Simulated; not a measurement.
# MgW4: one candidate of a structure search

Aim: relax a trial structure of MgW4 and see where it ends.

Program: an electronic-structure code. Level of theory: DFT PBE, scalar-relativistic, plane waves, PAW. These are calculated values, not measurements.

## 1. The starting structure

It takes space group Im-3m (No. 229, cubic). Conventional cell: a = 5.770 Å, b = 5.770 Å, c = 5.770 Å, α = 90.00°, β = 90.00°, γ = 90.00°. Around Mg (site symmetry m-3m) lie 8 W at 2.50 Å. Around W (site symmetry -3m) lie 2 Mg at 2.50 Å.

Structure file:

```cif
data_structure
_symmetry_space_group_name_H-M 'P 1'
_symmetry_Int_Tables_number 1
_cell_length_a 4.9974
_cell_length_b 4.9974
_cell_length_c 4.9974
_cell_angle_alpha 109.471
_cell_angle_beta 109.471
_cell_angle_gamma 109.471
_cell_volume 96.07
loop_
_atom_site_label
_atom_site_type_symbol
_atom_site_fract_x
_atom_site_fract_y
_atom_site_fract_z
_atom_site_occupancy
Mg1 Mg 0.00000 0.00000 0.00000 1
W1 W 0.50000 0.50000 0.50000 1
W2 W 0.00000 0.00000 0.50000 1
W3 W 0.00000 0.50000 0.00000 1
W4 W 0.50000 0.00000 0.00000 1
```

The cell is invented: random cell by space group and Wyckoff sites (Im-3m, No. 229). The dimensions are guesses.

## 2. A first look at the guess

input.yaml reads:

```yaml
crystal:
  lattice:
    - [-2.88524143, 2.88524143, 2.88524143]
    - [2.88524143, -2.88524143, 2.88524143]
    - [2.88524143, 2.88524143, -2.88524143]
  atoms:
    - { symbol: Mg, position: [0.0, 0.0, 0.0] }
    - { symbol: W, position: [0.5, 0.5, 0.5] }
    - { symbol: W, position: [0.0, 0.0, 0.5] }
    - { symbol: W, position: [0.0, 0.5, 0.0] }
    - { symbol: W, position: [0.5, 0.0, 0.0] }
basis:
  ecutwfc: 420
kpoints:
  mp_grid: { grid: [4, 4, 4] }
hamiltonian:
  xc: pbe
scf:
  occupations: { method: gaussian, width: 0.1 }
  lower_state_search: "off"
output:
  forces: true
  stress: true
  eigenvalues: true
```

Started as:

```bash
> dft run input.yaml --threads 1 --pin off --max-ram 2048MiB --backend cpu --events-out ev --progress --plain --runs-dir out
```

What it wrote (excerpt; [...] marks lines left out):

```text
Warning: RAYON_NUM_THREADS=1 ignored (pool sized by the plan → 1); use --threads N
[...]
Pseudopotentials: kind: paw
Pseudopotential: Mg, paw, valence charge 10, recommended cutoff 420 eV (normal), Mg.paw
Pseudopotential: W, paw, valence charge 14, recommended cutoff 420 eV (normal), W.paw
Functional definition: PBE
[...]
Crystal: 5 atoms, lattice volume = 96.074 Å³
Basis set: ecut = 420 eV, 1865 PW (Γ), exchange–correlation on 72×72×72 points (8 copies of the dense FFT grid, shifted against one another)
Bands: 40, of which v1, the nominal top of the filled ones, is band 33 counted from 1 (32 counted from 0)
Symmetry: 48 space group operations
Space group: Im-3m (ITA 229), of the structure as read, at distance tolerance 4.6e-5 Å
k-points: 8 of 64
[...]
SCF iter   1: F=—  HF=-43452.391935 eV  |F-HF|=—  |Δ(HF+E_count)|=         —  Δρ=5.99e-3  dr2=1.84e-2  ethr=1.77e-3  ⟨swp⟩=4.9  Hψ=1220  notcnv=0
[...]
SCF iter   6: F=-43452.390199 eV  HF=-43452.390199 eV  |F-HF|=5.26e-8  |Δ(HF+E_count)|=   7.80e-7  Δρ=1.26e-5  dr2=9.62e-8  ethr=1.52e-10  ⟨swp⟩=6.9  Hψ=1402  notcnv=0
[...]
SCF converged after 6 iterations
Free energy (F): -43452.390199 eV
[...]
E sigma→0 (E₀):  -43452.369267 eV
Entropy (-TS):   -0.041865 eV (-8.373 meV/atom)
Fermi energy:    15.357475 eV
[...]
--- Forces (eV/Å), atoms counted from 1 ---
  atom   1  Mg    -0.00000000    -0.00000000    -0.00000000
  atom   2  W      0.00000000    -0.00000000     0.00000000
  atom   3  W      0.00000000    -0.00000000     0.00000000
  atom   4  W      0.00000000    -0.00000000     0.00000000
  atom   5  W      0.00000000    -0.00000000    -0.00000000
[...]
--- Stress (GPa, compression-positive) ---
       -1.987323       0.000000       0.000000
       -0.000000      -1.987323      -0.000000
        0.000000      -0.000000      -1.987323
  P = ⅓ Tr σ = -1.9873 GPa (-19.873 kbar)
--- Band table (eV; the first three rows and the last of 8) ---
[...]
```

Wall time 1.8 s (1 thread of AMD EPYC 7B13 (Zen 3), shared host); peak memory 0.4 GiB.

Read-out: pressure -2.0 GPa, largest force 0.00 eV/Å, gap on this mesh none (metal). A guess like this is first relaxed loosely on the coarse mesh.

## 3. Coarse relaxation

input.yaml, as its differences from that of step 2:

```diff
@@ -24 +24,6 @@
   eigenvalues: true
+relax:
+  adjacent_minimum: "off"
+  f_tol: 0.04
+  max_steps: 70
+  cell: { stress_tol: 0.4 }
```

Started as:

```bash
> dft run input.yaml --threads 1 --pin off --max-ram 2048MiB --backend cpu --events-out ev --progress --plain --runs-dir out
```

What it wrote:

```text
Warning: RAYON_NUM_THREADS=1 ignored (pool sized by the plan → 1); use --threads N
Engine: dft, x86_64-unknown-linux-gnu
Pseudopotentials: kind: paw
Pseudopotential: Mg, paw, valence charge 10, recommended cutoff 420 eV (normal), Mg.paw
Pseudopotential: W, paw, valence charge 14, recommended cutoff 420 eV (normal), W.paw
Functional definition: PBE
  parameter kappa = 0.804
  parameter beta = 0.06672455060314922
  exchange = pbe_x(kappa = kappa, mu = beta*pi^2/3)
  correlation = pbe_c(beta = beta)
Crystal: 5 atoms, lattice volume = 96.074 Å³
Basis set: ecut = 420 eV, 1865 PW (Γ), exchange–correlation on 72×72×72 points (8 copies of the dense FFT grid, shifted against one another)
Bands: 40, of which v1, the nominal top of the filled ones, is band 33 counted from 1 (32 counted from 0)
Symmetry: 48 space group operations
Space group: Im-3m (ITA 229), of the structure as read, at distance tolerance 4.6e-5 Å
k-points: 8 of 64
Non-local potential: Mg, projectors of the file, l = 0: 3, l = 1: 2, l = 2: 1
Non-local potential: W, projectors of the file, l = 0: 3, l = 1: 2, l = 2: 2, l = 3: 1
PAW form: soft (Blöchl's): semilocal exchange-correlation on the pseudo side does not see the compensation charge
PAW one-centre angular grid: Mg, 110 points (default); XC on 64 Gauss nodes
PAW one-centre angular grid: W, 590 points (default); XC on 64 Gauss nodes
Initial density: superposition of atomic densities (neutral atoms: chi_scale 0, normalization atom), corrected by the library's trained network
Initial wavefunctions: pseudopotential atomic-orbital guess
Functional: x = pbe(κ = 0.804, μ = 0.2195149727645171), c = pbe(β = 0.06672455060314922)
SCF iter   1: F=—  HF=-43452.391935 eV  |F-HF|=—  |Δ(HF+E_count)|=         —  Δρ=5.99e-3  dr2=1.84e-2  ethr=1.77e-3  ⟨swp⟩=4.9  Hψ=1220  notcnv=0
preconditioner: auto → Kerker (q_TF=auto, 2.563 Å⁻¹)  [metal: Δε(μ)=0.065 eV  Ē_g=3.714 eV  σ=0.100 eV  W_gap=0.35  n_scr=18 (ndim 8)  ℏωp=19.3 eV  f_vac=0.000  D(μ)=8.12/eV (n_scr^D=86)]
SCF iter   2: F=—  HF=-43452.390862 eV  |F-HF|=—  |Δ(HF+E_count)|=   1.07e-3  Δρ=3.54e-3  dr2=7.57e-3  ethr=2.79e-5  ⟨swp⟩=1.4  Hψ=392  notcnv=0
SCF iter   3: F=—  HF=-43452.390252 eV  |F-HF|=—  |Δ(HF+E_count)|=   6.10e-4  Δρ=5.20e-4  dr2=2.69e-4  ethr=1.15e-5  ⟨swp⟩=2.0  Hψ=369  notcnv=0
SCF iter   4: F=—  HF=-43452.390214 eV  |F-HF|=—  |Δ(HF+E_count)|=   3.80e-5  Δρ=2.26e-4  dr2=5.71e-5  ethr=4.08e-7  ⟨swp⟩=2.0  Hψ=512  notcnv=0
SCF iter   5: F=—  HF=-43452.390199 eV  |F-HF|=—  |Δ(HF+E_count)|=   1.56e-5  Δρ=5.09e-5  dr2=2.58e-6  ethr=8.64e-8  ⟨swp⟩=2.0  Hψ=364  notcnv=0
SCF iter   6: F=-43452.390199 eV  HF=-43452.390199 eV  |F-HF|=5.27e-8  |Δ(HF+E_count)|=   7.80e-7  Δρ=1.26e-5  dr2=9.62e-8  ethr=1.52e-10  ⟨swp⟩=6.9  Hψ=1399  notcnv=0
SCF 1 converged in 6 iterations: F = -43452.390199 eV  dr2 = 9.62e-8
relax step   1: F+E_penalty+E_count = -43452.39019945 eV  Δ(F+E_penalty+E_count) = +0.000e0 eV  max|allowed force component| = 7.284e-29 eV/Å  Δτ_max = 0.0000 Å  P = -1.987 GPa  Ω = 96.074 Å³  (6 SCF iters, dr2 threshold 1.00e-7 eV, accepted)
Crystal: 5 atoms, lattice volume = 93.735 Å³
Initial density: handed on by an earlier stage of this run
Initial wavefunctions: those handed on with the density
iter 1 solved again at ethr=5.10e-6 eV; its pass at ethr=3.10e-3 eV (dr2=3.37e-3 eV) is discarded
SCF iter   1: F=—  HF=-43452.393581 eV  |F-HF|=—  |Δ(HF+E_count)|=         —  Δρ=1.29e-3  dr2=3.40e-3  ethr=5.10e-6  ⟨swp⟩=2.0  Hψ=1561  notcnv=0
preconditioner: auto → Kerker (q_TF=auto, 2.573 Å⁻¹)  [metal: Δε(μ)=0.060 eV  Ē_g=3.816 eV  σ=0.100 eV  W_gap=0.33  n_scr=18 (ndim 8)  ℏωp=19.6 eV  f_vac=0.000  D(μ)=8.68/eV (n_scr^D=86)]
SCF iter   2: F=—  HF=-43452.392955 eV  |F-HF|=—  |Δ(HF+E_count)|=   6.26e-4  Δρ=7.96e-4  dr2=1.45e-3  ethr=5.10e-6  ⟨swp⟩=1.1  Hψ=321  notcnv=0
SCF iter   3: F=—  HF=-43452.392560 eV  |F-HF|=—  |Δ(HF+E_count)|=   3.95e-4  Δρ=1.80e-4  dr2=5.54e-5  ethr=2.20e-6  ⟨swp⟩=2.0  Hψ=417  notcnv=0
SCF iter   4: F=—  HF=-43452.392541 eV  |F-HF|=—  |Δ(HF+E_count)|=   1.90e-5  Δρ=5.93e-5  dr2=4.62e-6  ethr=8.40e-8  ⟨swp⟩=2.0  Hψ=416  notcnv=0
iter 5 did not close the SCF: its close was put off for the readings that it lacked (scf_convergence_deferred on its scf_iter line)
SCF iter   5: F=-43452.392540 eV  HF=-43452.392540 eV  |F-HF|=3.27e-8  |Δ(HF+E_count)|=   5.59e-7  Δρ=1.42e-5  dr2=1.57e-7  ethr=7.00e-9  ⟨swp⟩=2.1  Hψ=577  notcnv=0
SCF iter   6: F=-43452.392540 eV  HF=-43452.392540 eV  |F-HF|=1.40e-9  |Δ(HF+E_count)|=   4.97e-8  Δρ=2.48e-6  dr2=7.22e-9  ethr=2.37e-10  ⟨swp⟩=3.1  Hψ=1232  notcnv=0
SCF 2 converged in 6 iterations: F = -43452.392540 eV  dr2 = 7.22e-9
relax step   2: F+E_penalty+E_count = -43452.39254026 eV  Δ(F+E_penalty+E_count) = -2.341e-3 eV  max|allowed force component| = 9.006e-30 eV/Å  Δτ_max = 0.0000 Å  P = +1.824 GPa  Ω = 93.735 Å³  energy of the carried Pulay correction = +5.738e-4 eV  (6 SCF iters, dr2 threshold 5.00e-7 eV, accepted)
Crystal: 5 atoms, lattice volume = 94.840 Å³
iter 1 solved again at ethr=1.11e-6 eV; its pass at ethr=3.10e-3 eV (dr2=7.33e-4 eV) is discarded
SCF iter   1: F=—  HF=-43452.398618 eV  |F-HF|=—  |Δ(HF+E_count)|=         —  Δρ=6.13e-4  dr2=7.76e-4  ethr=1.11e-6  ⟨swp⟩=2.9  Hψ=1505  notcnv=0
preconditioner: auto → Kerker (q_TF=auto, 2.568 Å⁻¹)  [metal: Δε(μ)=0.067 eV  Ē_g=3.768 eV  σ=0.100 eV  W_gap=0.36  n_scr=18 (ndim 8)  ℏωp=19.4 eV  f_vac=0.000  D(μ)=8.67/eV (n_scr^D=86)]
SCF iter   2: F=—  HF=-43452.398478 eV  |F-HF|=—  |Δ(HF+E_count)|=   1.40e-4  Δρ=3.75e-4  dr2=3.23e-4  ethr=1.11e-6  ⟨swp⟩=1.1  Hψ=321  notcnv=0
SCF iter   3: F=—  HF=-43452.398377 eV  |F-HF|=—  |Δ(HF+E_count)|=   1.01e-4  Δρ=8.95e-5  dr2=1.55e-5  ethr=4.90e-7  ⟨swp⟩=2.0  Hψ=416  notcnv=0
SCF iter   4: F=—  HF=-43452.398373 eV  |F-HF|=—  |Δ(HF+E_count)|=   4.31e-6  Δρ=3.13e-5  dr2=1.19e-6  ethr=2.35e-8  ⟨swp⟩=2.0  Hψ=417  notcnv=0
iter 5 did not close the SCF: its close was put off for the readings that it lacked (scf_convergence_deferred on its scf_iter line)
SCF iter   5: F=-43452.398373 eV  HF=-43452.398373 eV  |F-HF|=1.20e-8  |Δ(HF+E_count)|=   1.93e-7  Δρ=7.71e-6  dr2=4.43e-8  ethr=1.80e-9  ⟨swp⟩=2.0  Hψ=575  notcnv=0
SCF iter   6: F=-43452.398373 eV  HF=-43452.398373 eV  |F-HF|=3.57e-10  |Δ(HF+E_count)|=   1.68e-8  Δρ=1.24e-6  dr2=1.51e-9  ethr=6.71e-11  ⟨swp⟩=2.2  Hψ=1012  notcnv=0
SCF 3 converged in 6 iterations: F = -43452.398373 eV  dr2 = 1.51e-9
relax step   3: F+E_penalty+E_count = -43452.39837257 eV  Δ(F+E_penalty+E_count) = -5.832e-3 eV  max|allowed force component| = 5.785e-29 eV/Å  Δτ_max = 0.0000 Å  P = -0.035 GPa  Ω = 94.840 Å³  energy of the carried Pulay correction = +3.010e-4 eV  (6 SCF iters, dr2 threshold 5.00e-7 eV, accepted)
Initial wavefunctions: pseudopotential atomic-orbital guess (no wavefunctions were taken with the density)
iter 1 solved again at ethr=6.39e-8 eV; its pass at ethr=3.10e-3 eV (dr2=4.21e-5 eV) is discarded
SCF iter   1: F=—  HF=-43452.398072 eV  |F-HF|=—  |Δ(HF+E_count)|=         —  Δρ=2.63e-5  dr2=8.92e-8  ethr=6.39e-8  ⟨swp⟩=3.9  Hψ=2165  notcnv=0
preconditioner: auto → Kerker (q_TF=auto, 2.568 Å⁻¹)  [metal: Δε(μ)=0.065 eV  Ē_g=3.769 eV  σ=0.100 eV  W_gap=0.35  n_scr=18 (ndim 8)  ℏωp=19.4 eV  f_vac=0.000  D(μ)=8.60/eV (n_scr^D=86)]
SCF iter   2: F=—  HF=-43452.398075 eV  |F-HF|=—  |Δ(HF+E_count)|=   3.41e-6  Δρ=1.39e-5  dr2=2.50e-8  ethr=1.35e-10  ⟨swp⟩=2.6  Hψ=637  notcnv=0
iter 3 did not close the SCF: its close was put off for the readings that it lacked (scf_convergence_deferred on its scf_iter line)
SCF iter   3: F=-43452.398075 eV  HF=-43452.398075 eV  |F-HF|=2.18e-11  |Δ(HF+E_count)|=   1.14e-8  Δρ=7.24e-7  dr2=1.88e-10  ethr=3.79e-11  ⟨swp⟩=2.4  Hψ=530  notcnv=0
iter 4 did not close the SCF: its close was put off for the readings that it lacked (scf_convergence_deferred on its scf_iter line)
SCF iter   4: F=-43452.398075 eV  HF=-43452.398075 eV  |F-HF|=1.46e-11  |Δ(HF+E_count)|=  1.46e-11  Δρ=2.41e-7  dr2=3.34e-11  ethr=1.00e-12  ⟨swp⟩=2.0  Hψ=451  notcnv=0
iter 5 did not close the SCF: its close was put off for the readings that it lacked (scf_convergence_deferred on its scf_iter line)
SCF iter   5: F=-43452.398075 eV  HF=-43452.398075 eV  |F-HF|=1.46e-11  |Δ(HF+E_count)|=  7.28e-12  Δρ=8.15e-8  dr2=5.56e-12  ethr=1.00e-12  ⟨swp⟩=1.0  Hψ=320  notcnv=0
iter 6 did not close the SCF: its close was put off for the readings that it lacked (scf_convergence_deferred on its scf_iter line)
SCF iter   6: F=-43452.398075 eV  HF=-43452.398075 eV  |F-HF|=2.91e-11  |Δ(HF+E_count)|=  7.28e-12  Δρ=2.15e-8  dr2=3.86e-13  ethr=1.00e-12  ⟨swp⟩=1.0  Hψ=320  notcnv=0
SCF iter   7: F=-43452.398075 eV  HF=-43452.398075 eV  |F-HF|=7.28e-12  |Δ(HF+E_count)|=  3.64e-11  Δρ=5.22e-9  dr2=2.28e-14  ethr=1.00e-12  ⟨swp⟩=1.6  Hψ=711  notcnv=0
SCF 4 converged in 7 iterations: F = -43452.398075 eV  dr2 = 2.28e-14
relax step   4: F+E_penalty+E_count = -43452.39807495 eV  Δ(F+E_penalty+E_count) = +2.976e-4 eV  max|allowed force component| = 4.796e-29 eV/Å  Δτ_max = 0.0000 Å  P = -0.036 GPa  Ω = 94.840 Å³  stress off target by 3.57e-2 GPa  SCF on the basis re-selected at this cell (its energy is not comparable with the rows above)  (7 SCF iters)
basis re-selected at this cell: Δ(F+E_penalty+E_count) = +2.976e-4 eV, ΔP = -0.000 GPa vs the last step (what re-selecting the basis moved, of the pressure what is left beyond the Pulay correction that the steps carried, after the strain that the cell walked since its last selection, with what the two solves' SCF thresholds leave and, on support functions, any second-order correction that the steps lacked; it is no measure of the basis error at this ecutwfc). This SCF's stress stands 3.57e-2 GPa from its target on what of the cell is left free (relax.cell.stress_tol is 4.00e-1 GPa) and its largest allowed force component is 4.80e-29 eV/Å (relax.f_tol is 4.00e-2 eV/Å): within both
SCF converged after 7 iterations
Free energy (F): -43452.398075 eV
Harris-Foulkes:  -43452.398075 eV  (|F-HF|=7.28e-12)
Internal energy: -43452.355072 eV  (E = F + TS)
E sigma→0 (E₀):  -43452.376574 eV
Entropy (-TS):   -0.043003 eV (-8.601 meV/atom)
Fermi energy:    15.606612 eV
--- Per-component energies (eV) ---
  E_band       = -932.441261
  E_kinetic    = 1860.990543
  E_local      = -4999.834463  (includes V_loc(G=0)·N_el)
  E_nonlocal   = 106.785663
  E_hartree    = 1800.532507
  E_xc         = -1087.901705
  E_vxc        = -981.109012  (∫ρ·V_xc dr)
  E_paw        = -34539.317459  (= ΣΔE_a)
  E_vpaw       = -520.338781  (= ΣTr[D̂ρ^β])
  E_aug_tail   = -0.000229  (compensation charges beyond the density's cutoff)
  E_ewald      = -6593.609930
  E_smearing   = -0.043003  (= −TS)
  E_closure    = -0.000000  (closes the sum)
  Σ components = -43452.398075   (vs F -43452.398075, Δ=0.00e0)
--- Forces (eV/Å), atoms counted from 1 ---
  atom   1  Mg     0.00000000    -0.00000000     0.00000000
  atom   2  W      0.00000000     0.00000000     0.00000000
  atom   3  W      0.00000000     0.00000000     0.00000000
  atom   4  W      0.00000000    -0.00000000     0.00000000
  atom   5  W      0.00000000     0.00000000    -0.00000000
  max |Σ_I F_I| component: 2.40e-28 eV/Å
--- Stress (GPa, compression-positive) ---
       -0.035660      -0.000000      -0.000000
        0.000000      -0.035660      -0.000000
       -0.000000      -0.000000      -0.035660
  P = ⅓ Tr σ = -0.0357 GPa (-0.357 kbar)
--- Band table (eV; the first three rows and the last of 8) ---
  k-point 0: bands = ["-58.4736", "-58.2721", "-58.2381", "-58.2381", "-58.2381", "-25.2734", "-25.2734", "-25.2734", "-22.7426", "-22.7426", "-22.7426", "-22.7283", "-22.7283", "-22.7283", "-22.2483", "-22.2483", "-22.2483", "-22.1835", "-22.1513", "-22.1513", "7.5450", "11.0674", "11.5598", "11.5598", "12.4260", "12.4260", "12.8990", "12.8990", "12.8990", "16.3186", "16.3186", "16.3186", "16.9722", "16.9722", "16.9722", "17.5809", "17.5809", "17.5809", "18.8688", "18.8688"]
  k-point 1: bands = ["-58.4658", "-58.2715", "-58.2466", "-58.2382", "-58.2382", "-25.2725", "-25.2587", "-25.2467", "-22.7513", "-22.7366", "-22.6820", "-22.6664", "-22.6565", "-22.6557", "-22.3371", "-22.3225", "-22.2654", "-22.2383", "-22.2366", "-22.1731", "8.2942", "11.4921", "11.9500", "12.0024", "12.5093", "12.8031", "12.9662", "13.1202", "13.4488", "15.0263", "15.4205", "15.4709", "15.7638", "16.7215", "16.8257", "16.8327", "16.9171", "17.8105", "17.8110", "17.8256"]
  k-point 2: bands = ["-58.4574", "-58.2703", "-58.2562", "-58.2383", "-58.2383", "-25.2715", "-25.2439", "-25.2193", "-22.7695", "-22.7367", "-22.5435", "-22.5092", "-22.4994", "-22.4957", "-22.4774", "-22.4588", "-22.4529", "-22.4429", "-22.2095", "-22.2047", "9.8624", "10.5365", "12.6056", "12.7952", "13.0213", "13.1871", "13.3715", "13.8571", "14.0834", "14.3400", "14.4499", "14.6907", "15.4407", "15.5719", "15.6696", "15.8328", "16.1069", "16.8599", "17.2367", "17.5894"]
  k-point 7: bands = ["-58.4436", "-58.2701", "-58.2701", "-58.2701", "-58.2067", "-25.2184", "-25.2184", "-25.2184", "-22.8800", "-22.8107", "-22.8107", "-22.7008", "-22.7008", "-22.7008", "-22.2221", "-22.2221", "-22.2221", "-22.1979", "-22.1979", "-22.1979", "10.6233", "10.6233", "10.6233", "12.7399", "12.7399", "12.7399", "13.1150", "13.1150", "13.1150", "13.4200", "14.8164", "14.8164", "16.0085", "16.0085", "16.0085", "16.4553", "16.4553", "16.4553", "18.7842", "19.3033"]
--- Relaxed structure (3 steps of the walk, 3 accepted, 1 SCFs on fresh bases) ---
  F+E_penalty+E_count = -43452.39807495 eV   max|allowed force component| = 4.796e-29 eV/Å   (the final SCF, on the basis selected at the relaxed cell)
  cell:  # Å, volume = 94.8399 Å³
    - [-2.872832576834716, 2.872832576834716, 2.872832576834716]
    - [2.872832576834716, -2.872832576834716, 2.872832576834716]
    - [2.872832576834716, 2.872832576834716, -2.872832576834716]
  atoms:
    - { symbol: Mg, position: [9.456403634648017e-35, -1.8022792809562603e-34, -5.451338565854581e-35] }
    - { symbol: W, position: [0.49999999999999994, 0.49999999999999994, 0.49999999999999994] }
    - { symbol: W, position: [0.0, 0.0, 0.49999999999999994] }
    - { symbol: W, position: [0.0, 0.49999999999999994, 0.0] }
    - { symbol: W, position: [0.49999999999999994, 0.0, 0.0] }
```

Run time: 5.8 s. Hardware: 1 thread of AMD EPYC 7B13 (Zen 3), shared host; peak memory 0.43 GiB.

The steps of the relaxation:

```
step  energy from step 1 (eV/cell)  largest force component (eV/Å)  pressure (GPa)  volume (Å³)
   1                        0.0000                          0.0000           -1.99        96.07
   2                       -0.0023                          0.0000            1.82        93.73
   3                       -0.0082                          0.0000           -0.04        94.84
   4                       -0.0079                          0.0000           -0.04        94.84
```

Step 1 is the start. Step 4 repeats the geometry before it on a plane-wave basis chosen anew for that cell, so its energy need not be comparable with the rows above.

Lengths and angles in the start's conventional setting:

|  | before | after | change |
| --- | --- | --- | --- |
| a (Å) | 5.770 | 5.746 | -0.4 % |
| b (Å) | 5.770 | 5.746 | -0.4 % |
| c (Å) | 5.770 | 5.746 | -0.4 % |
| volume (Å³/atom) | 19.21 | 18.97 | -1.3 % |
| shortest distance (Å) | 2.499 | 2.488 | -0.4 % |
| space group (0.01 Å) | Im-3m | Im-3m | same |

The run keeps the 48 symmetry operations of the start, so it could not have lowered the symmetry.

(Continued in part 2 of 2.)
